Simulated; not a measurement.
# InCu3: from a guess to a relaxed structure

Aim: relax a trial structure of InCu3 and see where it ends.

Method: DFT PBE, scalar-relativistic, plane waves, PAW.

### Step 1. The structure to begin with

The structure is cubic, space group Im-3m (No. 229). The conventional cell has a = 5.079 Å, b = 5.079 Å, c = 5.079 Å, α = 90.00°, β = 90.00°, γ = 90.00°. Around In (site symmetry m-3m) lie 6 Cu at 2.54 Å. Cu (site symmetry 4/mmm) is surrounded by 2 In at 2.54 Å and 4 Cu at 2.54 Å.

Structure file:

```cif
data_structure
_symmetry_space_group_name_H-M 'Im-3m'
_symmetry_Int_Tables_number 229
_cell_length_a 5.0790
_cell_length_b 5.0790
_cell_length_c 5.0790
_cell_angle_alpha 90.000
_cell_angle_beta 90.000
_cell_angle_gamma 90.000
_cell_volume 131.02
loop_
_atom_site_label
_atom_site_type_symbol
_atom_site_symmetry_multiplicity
_atom_site_Wyckoff_symbol
_atom_site_fract_x
_atom_site_fract_y
_atom_site_fract_z
_atom_site_occupancy
In1 In 2 a 0.00000 0.00000 0.00000 1
Cu1 Cu 6 b 0.50000 0.00000 0.00000 1
```

A structure generator made this guess: random cell by space group and Wyckoff sites (Im-3m, No. 229). Its size is a rough estimate.

### Step 2. A first look at the guess

File input.yaml:

```yaml
crystal:
  lattice:
    - [-2.5395162, 2.5395162, 2.5395162]
    - [2.5395162, -2.5395162, 2.5395162]
    - [2.5395162, 2.5395162, -2.5395162]
  atoms:
    - { symbol: In, position: [0.0, 0.0, 0.0] }
    - { symbol: Cu, position: [0.0, 0.5, 0.5] }
    - { symbol: Cu, position: [0.5, 0.0, 0.5] }
    - { symbol: Cu, position: [0.5, 0.5, 0.0] }
basis:
  ecutwfc: 420
kpoints:
  mp_grid: { grid: [6, 6, 6] }
hamiltonian:
  xc: pbe
scf:
  occupations: { method: gaussian, width: 0.1 }
  lower_state_search: "off"
output:
  forces: true
  stress: true
  eigenvalues: true
```

Command:

```sh
> dft run input.yaml --threads 1 --pin off --max-ram 2560MiB --backend cpu --events-out ev --progress --plain --runs-dir out
```

What it wrote (excerpt; [...] marks lines left out):

```text
Warning: RAYON_NUM_THREADS=1 ignored (pool sized by the plan → 1); use --threads N
[...]
Pseudopotentials: kind: paw
Pseudopotential: In, paw, valence charge 13, recommended cutoff 420 eV (normal), In.paw
Pseudopotential: Cu, paw, valence charge 19, recommended cutoff 420 eV (normal), Cu.paw
Functional definition: PBE
[...]
Crystal: 4 atoms, lattice volume = 65.511 Å³
Basis set: ecut = 420 eV, 1289 PW (Γ), exchange–correlation on 60×60×60 points (8 copies of the dense FFT grid, shifted against one another)
Bands: 42, of which v1, the nominal top of the filled ones, is band 35 counted from 1 (34 counted from 0)
Symmetry: 48 space group operations
Space group: Im-3m (ITA 229), of the structure as read, at distance tolerance 4.0e-5 Å
k-points: 16 of 216
[...]
SCF iter   1: F=—  HF=-25471.648572 eV  |F-HF|=—  |Δ(HF+E_count)|=         —  Δρ=2.07e-3  dr2=2.10e-3  ethr=1.77e-3  ⟨swp⟩=5.8  Hψ=2333  notcnv=0  defer=5
[...]
SCF iter   7: F=-25471.648284 eV  HF=-25471.648284 eV  |F-HF|=5.13e-10  |Δ(HF+E_count)|=   6.96e-8  Δρ=4.72e-6  dr2=8.70e-9  ethr=5.99e-11  ⟨swp⟩=4.0  Hψ=2005  notcnv=0
[...]
SCF converged after 7 iterations
Free energy (F): -25471.648284 eV
[...]
E sigma→0 (E₀):  -25471.645908 eV
Entropy (-TS):   -0.004751 eV (-1.188 meV/atom)
Fermi energy:    12.981380 eV
[...]
--- Forces (eV/Å), atoms counted from 1 ---
  atom   1  In    -0.00000000     0.00000000    -0.00000000
  atom   2  Cu     0.00000000    -0.00000000     0.00000000
  atom   3  Cu     0.00000000    -0.00000000    -0.00000000
  atom   4  Cu     0.00000000     0.00000000     0.00000000
[...]
--- Stress (GPa, compression-positive) ---
        2.194540       0.000000      -0.000000
       -0.000000       2.194540       0.000000
        0.000000       0.000000       2.194540
  P = ⅓ Tr σ = 2.1945 GPa (21.945 kbar)
--- Band table (eV; the first three rows and the last of 16) ---
[...]
```

Run time: 2.2 s. Hardware: 1 thread of Arm Neoverse V2, shared host; peak memory 0.34 GiB.

Read-out: pressure 2.2 GPa, largest force 0.00 eV/Å, gap on this mesh none (metal). A cheap, loose relaxation comes first.

### Step 3. Rough relaxation on the coarse mesh

Edit input.yaml of step 2 so:

```diff
@@ -23 +23,6 @@
   eigenvalues: true
+relax:
+  adjacent_minimum: "off"
+  f_tol: 0.04
+  max_steps: 70
+  cell: { stress_tol: 0.4 }
```

Command:

```sh
> dft run input.yaml --threads 1 --pin off --max-ram 2560MiB --backend cpu --events-out ev --progress --plain --runs-dir out
```

What it wrote:

```text
Warning: RAYON_NUM_THREADS=1 ignored (pool sized by the plan → 1); use --threads N
Engine: dft, aarch64-unknown-linux-gnu
Pseudopotentials: kind: paw
Pseudopotential: In, paw, valence charge 13, recommended cutoff 420 eV (normal), In.paw
Pseudopotential: Cu, paw, valence charge 19, recommended cutoff 420 eV (normal), Cu.paw
Functional definition: PBE
  parameter kappa = 0.804
  parameter beta = 0.06672455060314922
  exchange = pbe_x(kappa = kappa, mu = beta*pi^2/3)
  correlation = pbe_c(beta = beta)
Crystal: 4 atoms, lattice volume = 65.511 Å³
Basis set: ecut = 420 eV, 1289 PW (Γ), exchange–correlation on 60×60×60 points (8 copies of the dense FFT grid, shifted against one another)
Bands: 42, of which v1, the nominal top of the filled ones, is band 35 counted from 1 (34 counted from 0)
Symmetry: 48 space group operations
Space group: Im-3m (ITA 229), of the structure as read, at distance tolerance 4.0e-5 Å
k-points: 16 of 216
Non-local potential: In, projectors of the file, l = 0: 2, l = 1: 2, l = 2: 2, l = 3: 2
Non-local potential: Cu, projectors of the file, l = 0: 3, l = 1: 2, l = 2: 3, l = 3: 1
PAW form: soft (Blöchl's): semilocal exchange-correlation on the pseudo side does not see the compensation charge
PAW one-centre angular grid: In, 590 points (default); XC on 64 Gauss nodes
PAW one-centre angular grid: Cu, 590 points (default); XC on 64 Gauss nodes
Initial density: superposition of atomic densities (neutral atoms: chi_scale 0, normalization atom), corrected by the library's trained network
Initial wavefunctions: pseudopotential atomic-orbital guess
Functional: x = pbe(κ = 0.804, μ = 0.2195149727645171), c = pbe(β = 0.06672455060314922)
SCF iter   1: F=—  HF=-25471.648572 eV  |F-HF|=—  |Δ(HF+E_count)|=         —  Δρ=2.07e-3  dr2=2.10e-3  ethr=1.77e-3  ⟨swp⟩=5.8  Hψ=2333  notcnv=0  defer=5
preconditioner: auto → Kerker (q_TF=auto, 2.759 Å⁻¹)  [metal: Δε(μ)=0.138 eV  Ē_g=10.579 eV  σ=0.100 eV  W_gap=0.50  n_scr=18 (ndim 8)  ℏωp=31.1 eV  f_vac=0.000  D(μ)=0.92/eV (n_scr^D=0)]
SCF iter   2: F=—  HF=-25471.648323 eV  |F-HF|=—  |Δ(HF+E_count)|=   2.50e-4  Δρ=8.86e-4  dr2=4.82e-4  ethr=2.99e-6  ⟨swp⟩=2.0  Hψ=1144  notcnv=0  defer=6
SCF iter   3: F=—  HF=-25471.648321 eV  |F-HF|=—  |Δ(HF+E_count)|=   1.51e-6  Δρ=5.94e-4  dr2=2.77e-4  ethr=6.89e-7  ⟨swp⟩=2.0  Hψ=889  notcnv=0  defer=6
SCF iter   4: F=—  HF=-25471.648277 eV  |F-HF|=—  |Δ(HF+E_count)|=   4.41e-5  Δρ=1.57e-4  dr2=2.79e-5  ethr=3.95e-7  ⟨swp⟩=2.3  Hψ=886  notcnv=0  defer=6
SCF iter   5: F=—  HF=-25471.648284 eV  |F-HF|=—  |Δ(HF+E_count)|=   6.96e-6  Δρ=3.49e-5  dr2=1.08e-6  ethr=3.98e-8  ⟨swp⟩=2.1  Hψ=929  notcnv=0  defer=6
SCF iter   6: F=—  HF=-25471.648284 eV  |F-HF|=—  |Δ(HF+E_count)|=   8.55e-8  Δρ=9.60e-6  dr2=4.19e-8  ethr=1.43e-10  ⟨swp⟩=6.7  Hψ=3353  notcnv=0
SCF iter   7: F=-25471.648284 eV  HF=-25471.648284 eV  |F-HF|=5.13e-10  |Δ(HF+E_count)|=   6.96e-8  Δρ=4.72e-6  dr2=8.70e-9  ethr=5.99e-11  ⟨swp⟩=4.0  Hψ=2005  notcnv=0
SCF 1 converged in 7 iterations: F = -25471.648284 eV  dr2 = 8.70e-9
relax step   1: F+E_penalty+E_count = -25471.64828388 eV  Δ(F+E_penalty+E_count) = +0.000e0 eV  max|allowed force component| = 3.833e-29 eV/Å  Δτ_max = 0.0000 Å  P = +2.195 GPa  Ω = 65.511 Å³  (7 SCF iters, dr2 threshold 1.00e-7 eV, accepted)
Crystal: 4 atoms, lattice volume = 66.753 Å³
Initial density: handed on by an earlier stage of this run
Initial wavefunctions: those handed on with the density
iter 1 solved again at ethr=1.96e-5 eV; its pass at ethr=3.10e-3 eV (dr2=1.37e-2 eV) is discarded
SCF iter   1: F=—  HF=-25471.660877 eV  |F-HF|=—  |Δ(HF+E_count)|=         —  Δρ=5.42e-3  dr2=1.38e-2  ethr=1.96e-5  ⟨swp⟩=1.1  Hψ=2858  notcnv=0
preconditioner: auto → Kerker (q_TF=auto, 2.750 Å⁻¹)  [metal: Δε(μ)=0.062 eV  Ē_g=10.506 eV  σ=0.100 eV  W_gap=0.34  n_scr=18 (ndim 8)  ℏωp=30.8 eV  f_vac=0.000  D(μ)=1.22/eV (n_scr^D=12)]
SCF iter   2: F=—  HF=-25471.658695 eV  |F-HF|=—  |Δ(HF+E_count)|=   2.18e-3  Δρ=9.37e-4  dr2=7.30e-4  ethr=1.96e-5  ⟨swp⟩=2.0  Hψ=890  notcnv=0
SCF iter   3: F=—  HF=-25471.658378 eV  |F-HF|=—  |Δ(HF+E_count)|=   3.17e-4  Δρ=8.10e-4  dr2=5.06e-4  ethr=1.04e-6  ⟨swp⟩=2.0  Hψ=907  notcnv=0
SCF iter   4: F=—  HF=-25471.658289 eV  |F-HF|=—  |Δ(HF+E_count)|=   8.90e-5  Δρ=2.07e-4  dr2=2.06e-5  ethr=7.22e-7  ⟨swp⟩=2.0  Hψ=851  notcnv=0
SCF iter   5: F=—  HF=-25471.658298 eV  |F-HF|=—  |Δ(HF+E_count)|=   8.32e-6  Δρ=5.12e-5  dr2=2.04e-6  ethr=2.95e-8  ⟨swp⟩=2.0  Hψ=946  notcnv=0
SCF iter   6: F=-25471.658298 eV  HF=-25471.658298 eV  |F-HF|=1.20e-8  |Δ(HF+E_count)|=   2.58e-7  Δρ=1.35e-5  dr2=1.06e-7  ethr=5.71e-10  ⟨swp⟩=5.1  Hψ=2579  notcnv=0
SCF 2 converged in 6 iterations: F = -25471.658298 eV  dr2 = 1.06e-7
relax step   2: F+E_penalty+E_count = -25471.65829787 eV  Δ(F+E_penalty+E_count) = -1.001e-2 eV  max|allowed force component| = 5.859e-30 eV/Å  Δτ_max = 0.0000 Å  P = +0.601 GPa  Ω = 66.753 Å³  energy of the carried Pulay correction = -7.031e-4 eV  (6 SCF iters, dr2 threshold 4.00e-7 eV, accepted)
Crystal: 4 atoms, lattice volume = 67.234 Å³
iter 1 solved again at ethr=3.21e-6 eV; its pass at ethr=3.10e-3 eV (dr2=2.25e-3 eV) is discarded
SCF iter   1: F=—  HF=-25471.659366 eV  |F-HF|=—  |Δ(HF+E_count)|=         —  Δρ=2.07e-3  dr2=2.05e-3  ethr=3.21e-6  ⟨swp⟩=2.0  Hψ=2755  notcnv=0
preconditioner: auto → Kerker (q_TF=auto, 2.747 Å⁻¹)  [metal: Δε(μ)=0.056 eV  Ē_g=10.444 eV  σ=0.100 eV  W_gap=0.31  n_scr=18 (ndim 8)  ℏωp=30.7 eV  f_vac=0.000  D(μ)=1.25/eV (n_scr^D=12)]
SCF iter   2: F=—  HF=-25471.659047 eV  |F-HF|=—  |Δ(HF+E_count)|=   3.19e-4  Δρ=3.77e-4  dr2=1.21e-4  ethr=2.92e-6  ⟨swp⟩=2.0  Hψ=883  notcnv=0
SCF iter   3: F=—  HF=-25471.658987 eV  |F-HF|=—  |Δ(HF+E_count)|=   6.02e-5  Δρ=2.99e-4  dr2=7.21e-5  ethr=1.73e-7  ⟨swp⟩=2.0  Hψ=889  notcnv=0
SCF iter   4: F=—  HF=-25471.658974 eV  |F-HF|=—  |Δ(HF+E_count)|=   1.27e-5  Δρ=7.56e-5  dr2=3.30e-6  ethr=1.03e-7  ⟨swp⟩=2.0  Hψ=861  notcnv=0
iter 5 did not close the SCF: its close was put off for the readings that it lacked (scf_convergence_deferred on its scf_iter line)
SCF iter   5: F=-25471.658976 eV  HF=-25471.658976 eV  |F-HF|=1.48e-9  |Δ(HF+E_count)|=   2.41e-6  Δρ=1.60e-5  dr2=1.96e-7  ethr=4.72e-9  ⟨swp⟩=2.0  Hψ=953  notcnv=0
SCF iter   6: F=-25471.658976 eV  HF=-25471.658976 eV  |F-HF|=3.20e-9  |Δ(HF+E_count)|=   3.16e-8  Δρ=6.52e-6  dr2=1.99e-8  ethr=2.80e-10  ⟨swp⟩=2.0  Hψ=2510  notcnv=0
SCF 3 converged in 6 iterations: F = -25471.658976 eV  dr2 = 1.99e-8
relax step   3: F+E_penalty+E_count = -25471.65897640 eV  Δ(F+E_penalty+E_count) = -6.785e-4 eV  max|allowed force component| = 4.036e-29 eV/Å  Δτ_max = 0.0000 Å  P = +0.034 GPa  Ω = 67.234 Å³  energy of the carried Pulay correction = -9.720e-4 eV  (6 SCF iters, dr2 threshold 4.00e-7 eV, accepted)
Initial wavefunctions: pseudopotential atomic-orbital guess (no wavefunctions were taken with the density)
iter 1 solved again at ethr=1.33e-8 eV; its pass at ethr=3.10e-3 eV (dr2=9.32e-6 eV) is discarded
SCF iter   1: F=—  HF=-25471.659099 eV  |F-HF|=—  |Δ(HF+E_count)|=         —  Δρ=4.73e-4  dr2=3.52e-6  ethr=1.33e-8  ⟨swp⟩=3.4  Hψ=4288  notcnv=0
preconditioner: auto → Kerker (q_TF=auto, 2.747 Å⁻¹)  [metal: Δε(μ)=0.046 eV  Ē_g=10.433 eV  σ=0.100 eV  W_gap=0.26  n_scr=18 (ndim 8)  ℏωp=30.7 eV  f_vac=0.000  D(μ)=1.21/eV (n_scr^D=12)]
SCF iter   2: F=—  HF=-25471.659716 eV  |F-HF|=—  |Δ(HF+E_count)|=   6.17e-4  Δρ=2.42e-4  dr2=1.32e-6  ethr=5.02e-9  ⟨swp⟩=2.3  Hψ=1047  notcnv=0
SCF iter   3: F=—  HF=-25471.659928 eV  |F-HF|=—  |Δ(HF+E_count)|=   2.12e-4  Δρ=2.81e-5  dr2=1.05e-7  ethr=1.89e-9  ⟨swp⟩=2.4  Hψ=868  notcnv=0
SCF iter   4: F=—  HF=-25471.659930 eV  |F-HF|=—  |Δ(HF+E_count)|=   1.38e-6  Δρ=3.64e-6  dr2=6.51e-9  ethr=1.50e-10  ⟨swp⟩=2.0  Hψ=1184  notcnv=0
iter 5 did not close the SCF: its close was put off for the readings that it lacked (scf_convergence_deferred on its scf_iter line)
SCF iter   5: F=-25471.659930 eV  HF=-25471.659930 eV  |F-HF|=3.11e-9  |Δ(HF+E_count)|=   1.07e-8  Δρ=1.64e-6  dr2=5.47e-10  ethr=9.30e-12  ⟨swp⟩=2.0  Hψ=944  notcnv=0
SCF iter   6: F=-25471.659930 eV  HF=-25471.659930 eV  |F-HF|=4.15e-10  |Δ(HF+E_count)|=   2.82e-9  Δρ=4.23e-7  dr2=4.27e-11  ethr=1.00e-12  ⟨swp⟩=1.9  Hψ=2165  notcnv=0
SCF 4 converged in 6 iterations: F = -25471.659930 eV  dr2 = 4.27e-11
relax step   4: F+E_penalty+E_count = -25471.65992964 eV  Δ(F+E_penalty+E_count) = -9.532e-4 eV  max|allowed force component| = 3.501e-29 eV/Å  Δτ_max = 0.0000 Å  P = +0.017 GPa  Ω = 67.234 Å³  stress off target by 1.75e-2 GPa  SCF on the basis re-selected at this cell (its energy is not comparable with the rows above)  (6 SCF iters)
basis re-selected at this cell: Δ(F+E_penalty+E_count) = -9.532e-4 eV, ΔP = -0.017 GPa vs the last step (what re-selecting the basis moved, of the pressure what is left beyond the Pulay correction that the steps carried, after the strain that the cell walked since its last selection, with what the two solves' SCF thresholds leave and, on support functions, any second-order correction that the steps lacked; it is no measure of the basis error at this ecutwfc). This SCF's stress stands 1.75e-2 GPa from its target on what of the cell is left free (relax.cell.stress_tol is 4.00e-1 GPa) and its largest allowed force component is 3.50e-29 eV/Å (relax.f_tol is 4.00e-2 eV/Å): within both
SCF converged after 6 iterations
Free energy (F): -25471.659930 eV
Harris-Foulkes:  -25471.659930 eV  (|F-HF|=4.15e-10)
Internal energy: -25471.653878 eV  (E = F + TS)
E sigma→0 (E₀):  -25471.656904 eV
Entropy (-TS):   -0.006052 eV (-1.513 meV/atom)
Fermi energy:    12.512583 eV
--- Per-component energies (eV) ---
  E_band       = -1319.850872
  E_kinetic    = 1141.996385
  E_local      = -15400.353744  (includes V_loc(G=0)·N_el)
  E_nonlocal   = 1546.824735
  E_hartree    = 6755.438155
  E_xc         = -481.136518
  E_vxc        = -442.080258  (∫ρ·V_xc dr)
  E_paw        = -9153.029980  (= ΣΔE_a)
  E_vpaw       = -1677.115172  (= ΣTr[D̂ρ^β])
  E_aug_tail   = 0.000964  (compensation charges beyond the density's cutoff)
  E_ewald      = -9881.393876
  E_smearing   = -0.006052  (= −TS)
  E_closure    = 0.000000  (closes the sum)
  Σ components = -25471.659930   (vs F -25471.659930, Δ=0.00e0)
--- Forces (eV/Å), atoms counted from 1 ---
  atom   1  In    -0.00000000     0.00000000    -0.00000000
  atom   2  Cu    -0.00000000    -0.00000000    -0.00000000
  atom   3  Cu     0.00000000    -0.00000000     0.00000000
  atom   4  Cu     0.00000000     0.00000000     0.00000000
  max |Σ_I F_I| component: 1.08e-28 eV/Å
--- Stress (GPa, compression-positive) ---
        0.017486       0.000000       0.000000
        0.000000       0.017486       0.000000
       -0.000000       0.000000       0.017486
  P = ⅓ Tr σ = 0.0175 GPa (0.175 kbar)
--- Band table (eV; the first three rows and the last of 16) ---
  k-point 0: bands = ["-100.1701", "-100.1635", "-100.1635", "-57.6282", "-57.6282", "-57.6282", "-57.5347", "-57.5347", "-57.5347", "-57.4807", "-57.4807", "-57.4807", "-2.1742", "-2.1742", "-2.0267", "-2.0267", "-2.0267", "3.4269", "8.6520", "8.7627", "8.7627", "8.7627", "8.7824", "8.7824", "9.9554", "9.9554", "9.9554", "10.0374", "10.0374", "10.3506", "10.3506", "10.3506", "10.9420", "13.9587", "13.9587", "13.9587", "15.3634", "15.3634", "15.3634", "16.7331", "18.0960", "18.0960"]
  k-point 1: bands = ["-100.1697", "-100.1639", "-100.1635", "-57.6283", "-57.6282", "-57.6282", "-57.5348", "-57.5312", "-57.5311", "-57.4843", "-57.4843", "-57.4807", "-2.1727", "-2.1618", "-2.0274", "-2.0206", "-2.0149", "3.7545", "8.6198", "8.7449", "8.7936", "8.8380", "8.8470", "8.8656", "9.7351", "9.8983", "9.9039", "9.9131", "9.9234", "10.2690", "10.3092", "10.3179", "10.7322", "12.4038", "13.8177", "14.0776", "14.2170", "15.0300", "15.5299", "18.1247", "19.1857", "19.2674"]
  k-point 2: bands = ["-100.1687", "-100.1649", "-100.1635", "-57.6285", "-57.6282", "-57.6282", "-57.5348", "-57.5214", "-57.5212", "-57.4943", "-57.4941", "-57.4807", "-2.1704", "-2.1367", "-2.0286", "-2.0085", "-1.9910", "4.7077", "8.0318", "8.7025", "8.8397", "9.0661", "9.0799", "9.1129", "9.3076", "9.6416", "9.7189", "9.7866", "9.7880", "10.0552", "10.2332", "10.2675", "10.3077", "10.5075", "13.3501", "13.5979", "13.9412", "14.5298", "16.8484", "19.5026", "21.3469", "21.4295"]
  k-point 15: bands = ["-100.1679", "-100.1679", "-100.1613", "-57.6283", "-57.6283", "-57.6283", "-57.5347", "-57.5347", "-57.5347", "-57.4807", "-57.4807", "-57.4807", "-2.2081", "-2.2081", "-1.9885", "-1.9885", "-1.9885", "6.2929", "8.3407", "8.3407", "8.8899", "9.1409", "9.1409", "9.1409", "9.8408", "9.8408", "9.8408", "9.9150", "9.9150", "9.9150", "10.1080", "10.1080", "10.3537", "10.3537", "10.3537", "11.9966", "12.4917", "12.4917", "19.4931", "19.4931", "19.4931", "23.2677"]
--- Relaxed structure (3 steps of the walk, 3 accepted, 1 SCFs on fresh bases) ---
  F+E_penalty+E_count = -25471.65992964 eV   max|allowed force component| = 3.501e-29 eV/Å   (the final SCF, on the basis selected at the relaxed cell)
  cell:  # Å, volume = 67.2344 Å³
    - [-2.5615949203045063, 2.5615949203045063, 2.5615949203045063]
    - [2.5615949203045063, -2.5615949203045063, 2.5615949203045063]
    - [2.5615949203045063, 2.5615949203045063, -2.5615949203045063]
  atoms:
    - { symbol: In, position: [7.40609948243373e-37, -2.8636917995535477e-36, -3.110561782243381e-36] }
    - { symbol: Cu, position: [3.1230018207244647e-35, 0.5, 0.5] }
    - { symbol: Cu, position: [0.5, -6.29636511792171e-34, 0.5] }
    - { symbol: Cu, position: [0.5, 0.5, -7.237215583862814e-34] }
```

Wall time 9.1 s (1 thread of Arm Neoverse V2, shared host); peak memory 0.36 GiB.

The steps of the relaxation:

```
step  E - E(step 1) (eV/cell)  largest force component (eV/Å)  pressure (GPa)  volume (Å³)
   1                   0.0000                          0.0000            2.19        65.51
   2                  -0.0100                          0.0000            0.60        66.75
   3                  -0.0107                          0.0000            0.03        67.23
   4                  -0.0116                          0.0000            0.02        67.23
```

Step 1 is the start. Step 4 repeats the geometry before it on a plane-wave basis chosen anew for that cell, so its energy need not be comparable with the rows above.

Lengths and angles in the start's conventional setting:

|  | before | after | change |
| --- | --- | --- | --- |
| a (Å) | 5.079 | 5.123 | +0.9 % |
| b (Å) | 5.079 | 5.123 | +0.9 % |
| c (Å) | 5.079 | 5.123 | +0.9 % |
| volume (Å³/atom) | 16.38 | 16.81 | +2.6 % |
| shortest distance (Å) | 2.540 | 2.562 | +0.9 % |
| space group (0.01 Å) | Im-3m | Im-3m | same |

Forces and stress were held to the start's 48 operations: a distortion of lower symmetry was not tested.

(Continued in part 2 of 2.)
